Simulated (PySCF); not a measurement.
# C2H6Ge (SMILES C=[CH][GeH3]) at 6 levels

We compute a comparison of 6 runs (HF/STO-3G, HF/3-21G, HF/def2-SVP, B3LYP/6-31G*, PBE0/def2-SVP, PBE0/aug-cc-pVDZ) of C2H6Ge. 

Program for the calculation: PySCF 2.14.0.

1 further run of the same task is left out (set aside as unsound or not needed).

**1. The system as given**

C2H6Ge: 9 atoms, total charge 0, spin state singlet. As SMILES, `C=[CH][GeH3]`. The coordinates come from a PBE0-D4/def2-TZVP relaxation.

Bond lengths: C1–C2 1.327 Å, C2–Ge3 1.938 Å, C1–H4 1.086 Å, C1–H5 1.087 Å, C2–H6 1.088 Å, Ge3–H7 1.539 Å, Ge3–H8 1.538 Å, Ge3–H9 1.539 Å. Some angles: C1–C2–Ge3 123.1°, C1–C2–H6 118.8°, Ge3–C2–H6 118.1°, C2–C1–H4 122.0°, C2–C1–H5 121.9°, C2–Ge3–H7 110.6°, C2–Ge3–H8 108.6°, C2–Ge3–H9 110.6°, H4–C1–H5 116.1°, H7–Ge3–H8 109.5°.

**2. Energy and gradient at HF/STO-3G (run 1)**

Input file calc.py:

```python
# C=[CH][GeH3]
from pyscf import gto

mol = gto.M(
    atom='''
C       -0.771400       0.825400      -1.091100
C        0.063900       0.755000      -0.061900
Ge       0.543400      -0.913900       0.798700
H       -1.239200      -0.059100      -1.514400
H       -1.027000       1.772100      -1.559600
H        0.503100       1.673900       0.320600
H        2.061800      -1.150800       0.712600
H       -0.196900      -2.060900       0.091100
H        0.150900      -0.888300       2.286800
''',
    verbose=4,
    max_memory=1860,
    spin=0,
    basis='sto-3g',
    charge=0,
)

myscf = mol.RHF()
myscf.conv_tol = 1e-10
myscf.kernel()
if not myscf.converged:
    myscf = myscf.newton().run(myscf.mo_coeff, myscf.mo_occ)

e_tot = myscf.e_tot
print('Final energy', e_tot)
grad = myscf.nuc_grad_method().kernel()
dip = myscf.dip_moment()
pop, q = myscf.mulliken_pop()
```

The run is started by

```
$ OMP_NUM_THREADS=1 python calc.py
```

The program printed:

```text
PySCF version 2.14.0

[... 61 lines left out ...]
converged SCF energy = -2130.01712934407
Final energy -2130.01712934407
[... 11 lines left out ...]
Dipole moment(X, Y, Z, Debye):  0.09305, -0.05175,  0.12199
[... 44 lines left out ...]
charge of    8H =     -0.12820
```

Wall time 2 s (1 thread of Intel Xeon at 2.70GHz, shared host); peak memory 0.12 GiB.

**3. Energy and gradient at HF/3-21G (run 2)**

Input file input.py:

```python
# C=[CH][GeH3]
from pyscf import gto, scf

system = gto.Mole()
system.atom = '''
C     -1.457735     1.559780    -2.061880
C      0.120753     1.426743    -0.116974
Ge     1.026877    -1.727021     1.509324
H     -2.341749    -0.111683    -2.861801
H     -1.940749     3.348784    -2.947217
H      0.950721     3.163213     0.605846
H      3.896237    -2.174697     1.346619
H     -0.372087    -3.894537     0.172154
H      0.285160    -1.678644     4.321426
'''
system.verbose = 4
system.spin = 0
system.max_memory = 1860
system.basis = '3-21g'
system.charge = 0
system.unit = 'bohr'
system.build()

mf = scf.RHF(system)
mf.conv_tol = 1e-10
mf.kernel()
if not mf.converged:
    mf = mf.newton().run(mf.mo_coeff, mf.mo_occ)

e_tot = mf.e_tot
print(f'total energy: {e_tot:.8f} hartree')
grad = mf.nuc_grad_method().kernel()
mf.analyze()
```

The run is started by

```
$ OMP_NUM_THREADS=1 python input.py
```

The program printed:

```text
PySCF version 2.14.0

[... 78 lines left out ...]
Nuclear Repulsion Energy =             173.167983612130769
[... 9 lines left out ...]
MO #4   energy= -45.9364008650471  occ= 2
[... 7 lines left out ...]
MO #12  energy= -1.54694271934252  occ= 2
[... 7 lines left out ...]
MO #20  energy= -0.627374086623439 occ= 2
[... 7 lines left out ...]
MO #28  energy= 0.205820839848362  occ= 0
[... 7 lines left out ...]
MO #36  energy= 0.44397347378036   occ= 0
[... 7 lines left out ...]
MO #44  energy= 1.30625599619523   occ= 0
[... 7 lines left out ...]
MO #52  energy= 1.99155685036156   occ= 0
[... 64 lines left out ...]
Dipole moment(X, Y, Z, Debye): -0.24228,  0.51825, -0.38097
```

Run time: 2.2 s. Hardware: 1 thread of Intel Xeon at 2.70GHz, shared host; peak memory 0.13 GiB.

Run 3 isn't shown in full; the table further down has it.

**4. Energy and gradient at B3LYP/6-31G(d) (Cartesian functions) (run 4)**

Input file start.xyz:

```xyz
9

C     -0.771400     0.825400    -1.091100
C      0.063900     0.755000    -0.061900
Ge     0.543400    -0.913900     0.798700
H     -1.239200    -0.059100    -1.514400
H     -1.027000     1.772100    -1.559600
H      0.503100     1.673900     0.320600
H      2.061800    -1.150800     0.712600
H     -0.196900    -2.060900     0.091100
H      0.150900    -0.888300     2.286800
```

Input file run.py:

```python
from pyscf import gto, dft

mol = gto.Mole()
mol.atom = 'start.xyz'
mol.cart = True
mol.verbose = 4
mol.max_memory = 1860
mol.basis = '6-31g*'
mol.build()

ks = dft.RKS(mol)
ks.xc = 'b3lyp'
ks.grids.level = 5
ks.conv_tol = 1e-10
ks.kernel()
if not ks.converged:
    ks = ks.newton().run(ks.mo_coeff, ks.mo_occ)

e_final = ks.e_tot
print('E = %.10f Eh' % e_final)
grad = ks.nuc_grad_method().kernel()
ks.analyze()
```

The run is started by

```
$ OMP_NUM_THREADS=1 python run.py
```

The program printed:

```text
PySCF version 2.14.0

[... 95 lines left out ...]
One-electron Energy =                -3344.498428886624424
[... 11 lines left out ...]
MO #7   energy= -10.1898290887579  occ= 2
[... 9 lines left out ...]
MO #17  energy= -0.76359656813176  occ= 2
[... 9 lines left out ...]
MO #27  energy= 0.0432116461235994 occ= 0
[... 9 lines left out ...]
MO #37  energy= 0.27917151525872   occ= 0
[... 9 lines left out ...]
MO #47  energy= 0.727143777364132  occ= 0
[... 9 lines left out ...]
MO #57  energy= 1.17615672666819   occ= 0
[... 9 lines left out ...]
MO #67  energy= 2.64818464130059   occ= 0
[... 9 lines left out ...]
MO #77  energy= 86.6764830763296   occ= 0
[... 89 lines left out ...]
Dipole moment(X, Y, Z, Debye): -0.19400,  0.54192, -0.32620
```

Wall time 29 s (1 thread of Intel Xeon at 2.70GHz, shared host); peak memory 0.76 GiB.

Run 5 isn't shown in full; the table further down has it.

**5. Energy and forces at PBE0/aug-cc-pVDZ (run 6)**

Input file job.py:

```python
import pyscf.grad
from pyscf import gto, dft

system = gto.M(
    atom='''
C       -0.771400       0.825400      -1.091100
C        0.063900       0.755000      -0.061900
Ge       0.543400      -0.913900       0.798700
H       -1.239200      -0.059100      -1.514400
H       -1.027000       1.772100      -1.559600
H        0.503100       1.673900       0.320600
H        2.061800      -1.150800       0.712600
H       -0.196900      -2.060900       0.091100
H        0.150900      -0.888300       2.286800
''',
    verbose=3,
    basis='aug-cc-pvdz',
    spin=0,
    max_memory=1860,
    charge=0,
)

mf = dft.RKS(system)
mf.xc = 'pbe0'
mf.grids.level = 5
mf.conv_tol = 1e-10
mf.kernel()
if not mf.converged:
    mf = mf.newton().run(mf.mo_coeff, mf.mo_occ)

etot = mf.e_tot
print('E = %.10f Eh' % etot)
grad = mf.Gradients().kernel()
mf.analyze()
```

The run is started by

```
$ OMP_NUM_THREADS=1 python job.py
```

The program printed:

```text
converged SCF energy = -2156.39405621886
[... 17 lines left out ...]
MO #8   energy= -6.2986460179336   occ= 2
[... 15 lines left out ...]
MO #24  energy= -0.322766162755033 occ= 2
[... 15 lines left out ...]
MO #40  energy= 0.110482412864028  occ= 0
[... 15 lines left out ...]
MO #56  energy= 0.296025788911897  occ= 0
[... 15 lines left out ...]
MO #72  energy= 0.482166262567999  occ= 0
[... 15 lines left out ...]
MO #88  energy= 0.71322294726237   occ= 0
[... 15 lines left out ...]
MO #104 energy= 1.35074490666077   occ= 0
[... 15 lines left out ...]
MO #120 energy= 1.83954297424394   occ= 0
[... 15 lines left out ...]
MO #136 energy= 3.05315351011979   occ= 0
[... 10 lines left out ...]
Dipole moment(X, Y, Z, Debye): -0.16958,  0.47195, -0.28493
```

Wall time 75 s (1 thread of Intel Xeon at 2.70GHz, shared host); peak memory 1.5 GiB.

**6. The series**

```tsv
run	level	Cartesian functions	integration grid	energy (Eh)	dipole moment (D)	HOMO energy (eV)	LUMO energy (eV)	wall time
1	HF/STO-3G	no	–	-2130.017129	0.16	-8.48	8.54	2 s
2	HF/3-21G	no	–	-2144.092917	0.69	-10.31	4.08	2.2 s
3	HF/def2-SVP	no	–	-2154.238979	0.67	-10.36	3.78	11 s
4	B3LYP/6-31G* (Cartesian functions)	yes	5	-2156.549154	0.66	-7.42	-0.01	29 s
5	PBE0/def2-SVP	no	5	-2156.100046	0.60	-7.89	-0.12	37 s
6	PBE0/aug-cc-pVDZ	no	5	-2156.394056	0.58	-7.92	-0.36	75 s
```

**7. Summary of results**

| quantity | value |
| --- | --- |
| run 6: total energy | -2156.39406 Eh |
| run 6: dipole moment | 0.58 D |
| run 6: HOMO energy | -7.92 eV |
| run 6: LUMO energy | -0.36 eV |
| run 6: HOMO–LUMO gap | 7.56 eV |
| run 6: largest force on an atom | 0.452 eV/Å |

What this shows: The dipole moment (its size) runs from 0.16 D (HF/STO-3G) to 0.69 D (HF/3-21G). The two dipoles point in opposite directions. The HOMO–LUMO gap runs from 7.41 eV (B3LYP/6-31G*) to 17.01 eV (HF/STO-3G). The two ends differ in method and basis. Totals of different functionals can't be ranked against each other. In run 1 the basis is minimal, so the values are rough. All runs together took 2.6 min, the longest 75 s.
